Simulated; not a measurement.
# FePb: magnetic states

This session on FePb sets out to sweep the held total moment.

Program: an electronic-structure code. Level of theory: DFT PBE, scalar-relativistic, plane waves, PAW. These are calculated values, not measurements.

1 further run of the same task is left out (set aside as unsound or not needed).

**1. The system as given**

It takes space group Pm-3m (No. 221, cubic). Conventional cell: a = 3.399 Å, b = 3.399 Å, c = 3.399 Å, α = 90.00°, β = 90.00°, γ = 90.00°. Fe (site symmetry m-3m) has 8 Pb at 2.94 Å as nearest neighbours. Pb (site symmetry m-3m) has 8 Fe at 2.94 Å as nearest neighbours.

Structure file:

```xyz
2
Lattice="3.3986 0.0000 0.0000 0.0000 3.3986 0.0000 0.0000 0.0000 3.3986" Properties=species:S:1:pos:R:3 pbc="T T T"
Fe    0.0000    0.0000    0.0000
Pb    1.6993    1.6993    1.6993
```

It is the result of an earlier relaxation at this level (volume 19.63 Å³/atom; gap on the mesh: none (metal), site moments up to 2.7 μB).

The structure is invented: a known structure type filled with these elements, not a reported compound.

**2. Held total moment set to 0 μB**

input.yaml reads:

```yaml
crystal:
  lattice:
    - [3.3986418556, 0.0, 0.0]
    - [0.0, 3.3986418556, 0.0]
    - [0.0, 0.0, 3.3986418556]
  atoms:
    - { symbol: Fe, position: [0.0, 0.0, 0.0] }
    - { symbol: Pb, position: [0.5, 0.5, 0.5] }
basis:
  ecutwfc: 420
kpoints:
  mp_grid: { grid: [12, 12, 12] }
hamiltonian:
  xc: pbe
scf:
  occupations: { method: gaussian, width: 0.1 }
  lower_state_search: "off"
output:
  forces: true
  stress: true
  eigenvalues: true
magnetization:
  spin_polarized: true
  initial_magnetization: 0.0
  spin_locking: { lock_magnetization: hard }
```

On the command line:

```console
$ dft run input.yaml --threads 1 --pin off --max-ram 2560MiB --backend cpu --events-out ev --progress --plain --runs-dir out
```

Standard output (excerpt; [...] marks lines left out):

```text
Warning: output.stress: scf.convergence.dr2_threshold = 1e-7 eV (the SCF's general default) is looser than the 2e-10 eV advised for a printed stress (1e-10 eV for each atom of the cell: 2). What an SCF threshold leaves in a stress goes as its square root, and in the free energy as the [...]
Warning: RAYON_NUM_THREADS=1 ignored (pool sized by the plan → 1); use --threads N
[...]
Pseudopotentials: kind: paw
Pseudopotential: Fe, paw, valence charge 16, recommended cutoff 420 eV (normal), Fe.paw
Pseudopotential: Pb, paw, valence charge 14, recommended cutoff 420 eV (normal), Pb.paw
Functional definition: PBE
[...]
Crystal: 2 atoms, lattice volume = 39.257 Å³
Basis set: ecut = 420 eV, 751 PW (Γ), exchange–correlation on 48×48×48 points (8 copies of the dense FFT grid, shifted against one another)
Bands: 19, of which v1, the nominal top of the filled ones, is band 15 counted from 1 (14 counted from 0)
Symmetry: 48 space group operations
Space group: Pm-3m (ITA 221), of the structure as read, at distance tolerance 3.4e-5 Å
k-points: 84 of 1728
[...]
SCF iter   1: F=—  HF=-16390.567295 eV  |F-HF|=—  |Δ(HF+E_count)|=         —  Δρ=1.73e-1 (↑1.73e-1 ↓1.73e-1)  dr2=5.18e1  dr2_m=0.00e0  M=0.000 μB ∫|m|=0.000 μB  β_m=0.30  ethr=3.10e-3  ⟨swp⟩=5.2  Hψ=6639  notcnv=0
[...]
SCF iter  10: F=-16384.996817 eV  HF=-16384.996817 eV  |F-HF|=9.46e-10  |Δ(HF+E_count)|=   3.18e-8  Δρ=8.11e-7 (↑8.11e-7 ↓8.11e-7)  dr2=1.17e-9  dr2_m=0.00e0  M=0.000 μB ∫|m|=0.000 μB  ethr=3.33e-10  ⟨swp⟩=5.1  Hψ=6724  notcnv=0
[...]
SCF converged after 10 iterations
Stability checked in part: among states of this total moment the steps that led to this state did not find it unstable. No probe was made; neither looks for a lower state of another moment (fixed_total_moment; see scf.lower_state_search)
Magnetization: 0.0000 μB (15.0000 up, 15.0000 down)
Absolute magnetization: 0.0000 μB (∫|ρ↑−ρ↓|)
Spin contamination: 0.0000 ħ² per cell (⟨S²⟩ above its minimum at these occupations)
Per-site moments (μB) at R_I (Å): [(0.0, 1.2141154514423074), (0.0, 1.2141154514423074)]
Free energy (F): -16384.996817 eV
[...]
E sigma→0 (E₀):  -16384.992798 eV
Entropy (-TS):   -0.008038 eV (-4.019 meV/atom)
Fermi energy:    13.856335 (↑ 13.856335, ↓ 13.856335) eV
[...]
--- Forces (eV/Å), atoms counted from 1 ---
  atom   1  Fe    -0.00000000     0.00000000     0.00000000
  atom   2  Pb     0.00000000    -0.00000000     0.00000000
[...]
--- Stress (GPa, compression-positive) ---
       -9.967116       0.000000       0.000000
        0.000000      -9.967116       0.000000
        0.000000       0.000000      -9.967116
  P = ⅓ Tr σ = -9.9671 GPa (-99.671 kbar)
--- Band table (eV; the first three rows and the last of 168) ---
  k-point 0 ↑: bands = ["-72.3796", "-38.4892", "-38.4892", "-38.4892", "-3.0947", "-3.0947", "-2.7278", "-2.7278", "-2.7278", "2.2894", "12.6269", "12.6269", "13.6710", "13.6710", "13.6710", "16.5445", "16.5445", "16.5445", "18.7268"]
[...]
```

It took 3.5 s on 1 thread of Arm Neoverse V2, shared host; peak memory 0.36 GiB.

This run gives -8192.4964 eV/atom at zero smearing, pressure -9.97 GPa and no gap on the mesh. The log warns that no starting moments were given.

**3. Held total moment set to 0.5 μB**

Edit input.yaml of step 2 so:

```diff
@@ -23,3 +23,3 @@
   spin_polarized: true
-  initial_magnetization: 0.0
+  initial_magnetization: 0.5
   spin_locking: { lock_magnetization: hard }
```

On the command line:

```console
$ dft run input.yaml --threads 1 --pin off --max-ram 2560MiB --backend cpu --events-out ev --progress --plain --runs-dir out
```

Standard output (excerpt; [...] marks lines left out):

```text
[...]
SCF converged after 13 iterations
Stability checked in part: among states of this total moment the steps that led to this state did not find it unstable. No probe was made; neither looks for a lower state of another moment (fixed_total_moment; see scf.lower_state_search)
an eigenvalue changed by more than its tolerance at an iteration that met the thresholds in force, so the SCF went on 1 time: the last check found none over its tolerance
Magnetization: 0.5000 μB (15.2500 up, 14.7500 down)
Absolute magnetization: 0.7500 μB (∫|ρ↑−ρ↓|, with the PAW one-centre terms)
Spin contamination: 0.0499 ħ² per cell (⟨S²⟩ above its minimum at these occupations)
Per-site moments (μB) at R_I (Å): [(0.6210816865384079, 1.2141154514423074), (-0.04334682717429659, 1.2141154514423074)]
Free energy (F): -16385.014714 eV
[...]
E sigma→0 (E₀):  -16385.003817 eV
Entropy (-TS):   -0.021793 eV (-10.897 meV/atom)
Fermi energy:    13.791099 (↑ 13.691432, ↓ 13.890766) eV
[...]
--- Forces (eV/Å), atoms counted from 1 ---
  atom   1  Fe    -0.00000000     0.00000000     0.00000000
  atom   2  Pb     0.00000000     0.00000000     0.00000000
[...]
--- Stress (GPa, compression-positive) ---
       -9.287481       0.000000       0.000000
       -0.000000      -9.287481       0.000000
        0.000000       0.000000      -9.287481
  P = ⅓ Tr σ = -9.2875 GPa (-92.875 kbar)
--- Band table (eV; the first three rows and the last of 168) ---
  k-point 0 ↑: bands = ["-72.6906", "-38.7946", "-38.7946", "-38.7946", "-3.0872", "-3.0872", "-2.7219", "-2.7219", "-2.7219", "2.3211", "12.2923", "12.2923", "13.4993", "13.4993", "13.4993", "16.5735", "16.5735", "16.5735", "18.6858", "22.5657"]
[...]
```

It took 9.1 s on 1 thread of Arm Neoverse V2, shared host; peak memory 0.38 GiB.

Result: -8192.5019 eV/atom at zero smearing, pressure -9.29 GPa and no gap on the mesh. Site moments in spheres: Fe +0.62 μB; cell moment 0.50 μB.

**4. Held total moment set to 1 μB**

Edit input.yaml of step 3 so:

```diff
@@ -23,3 +23,3 @@
   spin_polarized: true
-  initial_magnetization: 0.5
+  initial_magnetization: 1.0
   spin_locking: { lock_magnetization: hard }
```

On the command line:

```console
$ dft run input.yaml --threads 1 --pin off --max-ram 2560MiB --backend cpu --events-out ev --progress --plain --runs-dir out
```

Standard output (excerpt; [...] marks lines left out):

```text
Warning: output.stress: scf.convergence.dr2_threshold = 1e-7 eV (the SCF's general default) is looser than the 2e-10 eV advised for a printed stress (1e-10 eV for each atom of the cell: 2). What an SCF threshold leaves in a stress goes as its square root, and in the free energy as the [...]
Warning: RAYON_NUM_THREADS=1 ignored (pool sized by the plan → 1); use --threads N
[...]
Pseudopotentials: kind: paw
Pseudopotential: Fe, paw, valence charge 16, recommended cutoff 420 eV (normal), Fe.paw
Pseudopotential: Pb, paw, valence charge 14, recommended cutoff 420 eV (normal), Pb.paw
Functional definition: PBE
[...]
Crystal: 2 atoms, lattice volume = 39.257 Å³
Basis set: ecut = 420 eV, 751 PW (Γ), exchange–correlation on 48×48×48 points (8 copies of the dense FFT grid, shifted against one another)
Bands: 20, of which v1, the nominal top of the filled ones, is band 15 counted from 1 (14 counted from 0)
Symmetry: 48 space group operations
Space group: Pm-3m (ITA 221), of the structure as read, at distance tolerance 3.4e-5 Å
[...]
Magnetization: 1.0000 μB (15.5000 up, 14.5000 down)
Absolute magnetization: 1.4762 μB (∫|ρ↑−ρ↓|, with the PAW one-centre terms)
Spin contamination: 0.0841 ħ² per cell (⟨S²⟩ above its minimum at these occupations)
Per-site moments (μB) at R_I (Å): [(1.2343589319841812, 1.2141154514423074), (-0.08880344746026407, 1.2141154514423074)]
Free energy (F): -16385.102181 eV
[...]
E sigma→0 (E₀):  -16385.089506 eV
Entropy (-TS):   -0.025349 eV (-12.675 meV/atom)
Fermi energy:    13.819158 (↑ 13.575212, ↓ 14.063105) eV
[...]
--- Forces (eV/Å), atoms counted from 1 ---
  atom   1  Fe    -0.00000000    -0.00000000    -0.00000000
  atom   2  Pb     0.00000000    -0.00000000     0.00000000
[...]
--- Stress (GPa, compression-positive) ---
       -7.931699       0.000000       0.000000
        0.000000      -7.931699       0.000000
        0.000000       0.000000      -7.931699
  P = ⅓ Tr σ = -7.9317 GPa (-79.317 kbar)
--- Band table (eV; the first three rows and the last of 168) ---
  k-point 0 ↑: bands = ["-73.0243", "-39.1224", "-39.1224", "-39.1224", "-3.0564", "-3.0564", "-2.6928", "-2.6928", "-2.6928", "2.3575", "12.0613", "12.0613", "13.2059", "13.2059", "13.2059", "16.5985", "16.5985", "16.5985", "18.6456", "22.5545"]
[...]
```

It took 7.8 s on 1 thread of Arm Neoverse V2, shared host; peak memory 0.38 GiB.

This run gives -8192.5448 eV/atom at zero smearing, pressure -7.93 GPa and no gap on the mesh. Site moments in spheres: Fe +1.23, Pb -0.09 μB; cell moment 1.00 μB.

**5. Held total moment: 1.5 μB**

Edit input.yaml of step 4 so:

```diff
@@ -23,3 +23,3 @@
   spin_polarized: true
-  initial_magnetization: 1.0
+  initial_magnetization: 1.5
   spin_locking: { lock_magnetization: hard }
```

On the command line:

```console
$ dft run input.yaml --threads 1 --pin off --max-ram 2560MiB --backend cpu --events-out ev --progress --plain --runs-dir out
```

Standard output (excerpt; [...] marks lines left out):

```text
Warning: output.stress: scf.convergence.dr2_threshold = 1e-7 eV (the SCF's general default) is looser than the 2e-10 eV advised for a printed stress (1e-10 eV for each atom of the cell: 2). What an SCF threshold leaves in a stress goes as its square root, and in the free energy as the [...]
Warning: RAYON_NUM_THREADS=1 ignored (pool sized by the plan → 1); use --threads N
[...]
Pseudopotentials: kind: paw
Pseudopotential: Fe, paw, valence charge 16, recommended cutoff 420 eV (normal), Fe.paw
Pseudopotential: Pb, paw, valence charge 14, recommended cutoff 420 eV (normal), Pb.paw
Functional definition: PBE
[...]
Crystal: 2 atoms, lattice volume = 39.257 Å³
Basis set: ecut = 420 eV, 751 PW (Γ), exchange–correlation on 48×48×48 points (8 copies of the dense FFT grid, shifted against one another)
Bands: 20, of which v1, the nominal top of the filled ones, is band 15 counted from 1 (14 counted from 0)
Symmetry: 48 space group operations
Space group: Pm-3m (ITA 221), of the structure as read, at distance tolerance 3.4e-5 Å
[...]
Magnetization: 1.5000 μB (15.7500 up, 14.2500 down)
Absolute magnetization: 2.1291 μB (∫|ρ↑−ρ↓|, with the PAW one-centre terms)
Spin contamination: 0.1385 ħ² per cell (⟨S²⟩ above its minimum at these occupations)
Per-site moments (μB) at R_I (Å): [(1.8107446344235323, 1.2141154514423074), (-0.11790434786370992, 1.2141154514423074)]
Free energy (F): -16385.248545 eV
[...]
E sigma→0 (E₀):  -16385.236421 eV
Entropy (-TS):   -0.024248 eV (-12.124 meV/atom)
Fermi energy:    13.898118 (↑ 13.572632, ↓ 14.223603) eV
[...]
--- Forces (eV/Å), atoms counted from 1 ---
  atom   1  Fe    -0.00000000     0.00000000     0.00000000
  atom   2  Pb     0.00000000     0.00000000     0.00000000
[...]
--- Stress (GPa, compression-positive) ---
       -5.826960       0.000000       0.000000
        0.000000      -5.826960      -0.000000
        0.000000      -0.000000      -5.826960
  P = ⅓ Tr σ = -5.8270 GPa (-58.270 kbar)
--- Band table (eV; the first three rows and the last of 168) ---
  k-point 0 ↑: bands = ["-73.3944", "-39.4858", "-39.4858", "-39.4858", "-2.9968", "-2.9968", "-2.6346", "-2.6346", "-2.6346", "2.3932", "11.8451", "11.8451", "12.8432", "12.8432", "12.8432", "16.6162", "16.6162", "16.6162", "18.5992", "22.5462"]
[...]
```

Run time: 7.1 s. Hardware: 1 thread of Arm Neoverse V2, shared host; peak memory 0.38 GiB.

This run gives -8192.6182 eV/atom at zero smearing, pressure -5.83 GPa and no gap on the mesh. Site moments in spheres: Fe +1.81, Pb -0.12 μB; cell moment 1.50 μB.

[end of part 1 of 2]
